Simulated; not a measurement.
# TmCu: what a guessed cell relaxes into, part 2 of 2

Where does this trial cell of TmCu go when cell and atoms are let free?

DFT PBE, scalar-relativistic, plane waves, PAW; 4f electrons in the core of a trivalent norm-conserving potential. The steps go on from the part before.

**4. Final relaxation**

The end of the coarse run is made exact in the group found at a tolerance of 0.06 Å and reduced to its primitive cell.

input.yaml reads:

```yaml
crystal:
  lattice:
    - [3.407709568, 0.0, 0.0]
    - [0.0, 3.407709568, 0.0]
    - [0.0, 0.0, 3.407709568]
  atoms:
    - { symbol: Tm, position: [0.0, 0.0, 0.0] }
    - { symbol: Cu, position: [0.5, 0.5, 0.5] }
basis:
  ecutwfc: 690
kpoints:
  mp_grid: { grid: [16, 16, 16] }
hamiltonian:
  xc: pbe
  pseudopotentials:
    kind: paw
    paw: { Tm: "pseudopotentials/pbe/nc/lanthanide_3plus/Tm.nc.paw" }
scf:
  occupations: { method: gaussian, width: 0.1 }
output:
  forces: true
  stress: true
  eigenvalues: true
relax:
  adjacent_minimum: "off"
  f_tol: 0.01
  max_steps: 80
  cell: { stress_tol: 0.05 }
```

Run with:

```sh
> dft run input.yaml --threads 1 --pin off --max-ram 2560MiB --backend cpu --events-out ev --progress --plain --runs-dir out
```

The program printed, shortened:

```text
Warning: RAYON_NUM_THREADS=1 ignored (pool sized by the plan → 1); use --threads N
Tm: read from a norm-conserving record beside PAW files; such a site has no one-centre terms, and under a hybrid no exact exchange with its core (scaled_semilocal), whatever hamiltonian.pseudopotentials.frozen_core_exchange says
[...]
Pseudopotentials: kind: paw
Pseudopotential: Tm, nc, valence charge 11, recommended cutoff 680.284656 eV (normal), <dir>
Pseudopotential: Cu, paw, valence charge 19, recommended cutoff 420 eV (normal), Cu.paw
Functional definition: PBE
[...]
Crystal: 2 atoms, lattice volume = 39.572 Å³
Basis set: ecut = 690 eV, 1647 PW (Γ), exchange–correlation on 60×60×60 points (8 copies of the dense FFT grid, shifted against one another)
Bands: 19, of which v1, the nominal top of the filled ones, is band 15 counted from 1 (14 counted from 0)
Symmetry: 48 space group operations
[...]
       -0.000000       0.004687      -0.000000
       -0.000000      -0.000000       0.004687
  P = ⅓ Tr σ = 0.0047 GPa (0.047 kbar)
--- Band table (eV; the first three rows and the last of 165) ---
  k-point 0: bands = ["-99.9937", "-57.3526", "-57.3526", "-57.3526", "-39.6657", "-12.3297", "-12.3297", "-12.3297", "5.7252", "9.1832", "9.1832", "9.9692", "9.9692", "9.9692", "13.5744", "13.5744", "18.3829", "18.3829", "18.3829"]
[...]
--- Relaxed structure (3 steps of the walk, 3 accepted, 1 SCFs on fresh bases) ---
  F+E_penalty+E_count = -7873.73038691 eV   max|allowed force component| = 6.390e-29 eV/Å   (the final SCF, on the basis selected at the relaxed cell)
  cell:  # Å, volume = 39.6473 Å³
    - [3.4098716788994574, 1.1234591342258874e-34, 3.209883240645393e-35]
    - [1.7654357823549661e-34, 3.4098716788994574, 0.0]
    - [-4.81482486096809e-35, 1.6049416203226965e-35, 3.4098716788994574]
  atoms:
    - { symbol: Tm, position: [1.5542132453988204e-34, -1.177434276817775e-35, 8.566961891620637e-48] }
    - { symbol: Cu, position: [0.5000000000000001, 0.5000000000000001, 0.5000000000000001] }
```

Wall time 1.9 min (1 thread of Intel Xeon at 2.50GHz (Skylake/Cascade Lake), shared host); peak memory 0.51 GiB.

Step by step:

```
step  E - E(step 1) (eV/cell)  largest force component (eV/Å)  pressure (GPa)  volume (Å³)
   1                   0.0000                          0.0000            0.16        39.57
   2                   0.0002                          0.0000           -0.14        39.71
   3                   0.0001                          0.0000            0.00        39.65
   4                  -0.0001                          0.0000            0.00        39.65
```

Step 1 is the start. Step 4 repeats the geometry before it on a plane-wave basis chosen anew for that cell, so its energy need not be comparable with the rows above.

|  | before | after | change |
| --- | --- | --- | --- |
| a (Å) | 3.408 | 3.410 | +0.1 % |
| b (Å) | 3.408 | 3.410 | +0.1 % |
| c (Å) | 3.408 | 3.410 | +0.1 % |
| volume (Å³/atom) | 19.79 | 19.82 | +0.2 % |
| shortest distance (Å) | 2.951 | 2.953 | +0.1 % |
| space group (0.01 Å) | Pm-3m | Pm-3m | same |

The run keeps the 48 symmetry operations of the start, so it could not have lowered the symmetry.

**5. Changed: ecutwfc 350 eV, xc_grid 3**

input.yaml reads:

```yaml
crystal:
  lattice:
    - [3.4098716789, 0.0, 0.0]
    - [0.0, 3.4098716789, 0.0]
    - [0.0, 0.0, 3.4098716789]
  atoms:
    - { symbol: Tm, position: [0.0, 0.0, 0.0] }
    - { symbol: Cu, position: [0.5, 0.5, 0.5] }
basis:
  ecutwfc: "350 eV"
  xc_grid: 3
kpoints:
  mp_grid: { grid: [16, 16, 16] }
hamiltonian:
  xc: pbe
  pseudopotentials:
    kind: paw
    paw: { Tm: "pseudopotentials/pbe/nc/lanthanide_3plus/Tm.nc.paw" }
scf:
  occupations: { method: gaussian, width: 0.1 }
output:
  forces: true
  eigenvalues: true
  stress: true
```

Run with:

```sh
> dft run input.yaml --threads 1 --pin off --max-ram 2560MiB --backend cpu --events-out ev --progress --plain --runs-dir out
```

The program printed, shortened:

```text
Warning: basis.ecutwfc = 350 eV is below the records' recommended 680.284656 eV, and the density's cutoff is lower with it unless basis.ecutrho_ratio is high enough to keep the records' density cutoff: compare with a run at a higher cutoff
Warning: RAYON_NUM_THREADS=1 ignored (pool sized by the plan → 1); use --threads N
Tm: read from a norm-conserving record beside PAW files; such a site has no one-centre terms, and under a hybrid no exact exchange with its core (scaled_semilocal), whatever hamiltonian.pseudopotentials.frozen_core_exchange says
[...]
[... 4 set-up lines as earlier in the session ...]
[...]
Crystal: 2 atoms, lattice volume = 39.647 Å³
Basis set: ecut = 350 eV, 619 PW (Γ), exchange–correlation on 72×72×72 points (27 copies of the dense FFT grid, shifted against one another)
[...]
the search or the solves at the SCF's close seem to have found levels that the self-consistency loop had missed (the run counts 1). By its estimate they hold under 1e-12 electrons; where the run keeps them, the occupations were computed again with them
[...]
SCF converged after 12 iterations
Free energy (F): -7872.142192 eV
[...]
E sigma→0 (E₀):  -7872.139900 eV
Entropy (-TS):   -0.004584 eV (-2.292 meV/atom)
Fermi energy:    12.935112 eV
[...]
--- Forces (eV/Å), atoms counted from 1 ---
  atom   1  Tm    -0.00000000     0.00000000    -0.00000000
  atom   2  Cu     0.00000000    -0.00000000    -0.00000000
[...]
--- Stress (GPa, compression-positive) ---
       -0.331521       0.000000       0.000000
        0.000000      -0.331521       0.000000
        0.000000       0.000000      -0.331521
  P = ⅓ Tr σ = -0.3315 GPa (-3.315 kbar)
--- Band table (eV; the first three rows and the last of 165) ---
  k-point 0: bands = ["-100.0002", "-57.3574", "-57.3574", "-57.3574", "-39.8047", "-12.2658", "-12.2658", "-12.2658", "5.7387", "9.1807", "9.1807", "9.9676", "9.9676", "9.9676", "13.5456", "13.5456", "18.3219", "18.3219", "18.3219"]
[...]
```

It took 18 s on 1 thread of Intel Xeon at 2.50GHz (Skylake/Cascade Lake), shared host; peak memory 0.37 GiB.

```csv
run,ending,energy change,pressure (GPa),gap (eV),force (eV/Å),cycles,time
step 4,converged,0,0.0,0.00,0.00,-,1.9 min
variant,converged,+794.1 meV/atom,-0.3,0.00,0.00,12,18 s
```

Changing the cutoff and numerical grids moves the energy by +794.1 meV/atom, and the pressure goes from 0.0 to -0.3 GPa. The log warns that the cutoff is under what these potentials recommend, so the shift holds truncation error. The variant is not converged in its settings.

**6. Results**

What follows sums up all 2 parts. Changes of volume or cell count from the first structure of part 1.

| quantity | value |
| --- | --- |
| symmetry at the end (tolerance 0.05 Å) | space group Pm-3m (No. 221) |
| conventional cell | a = 3.410 Å, b = 3.410 Å, c = 3.410 Å, α = 90.00°, β = 90.00°, γ = 90.00° |
| volume | 19.82 Å³/atom |
| energy over the elements | -0.35 eV/atom |
| gap on the mesh | none (metal) |

**Reading.** The space group Pm-3m (No. 221) is kept, and the volume per atom grows by 7.5 % from the first guess. It lies below the elements, which doesn't yet make it stable: competing phases were not computed in this session. No finished test with a distortion of lower symmetry is shown, so the end may be a saddle point. The runs treat Tm without spin-orbit coupling. The lanthanide's 4f electrons sit in the core of its potential, so it is trivalent by construction and shows no f bands or moments.

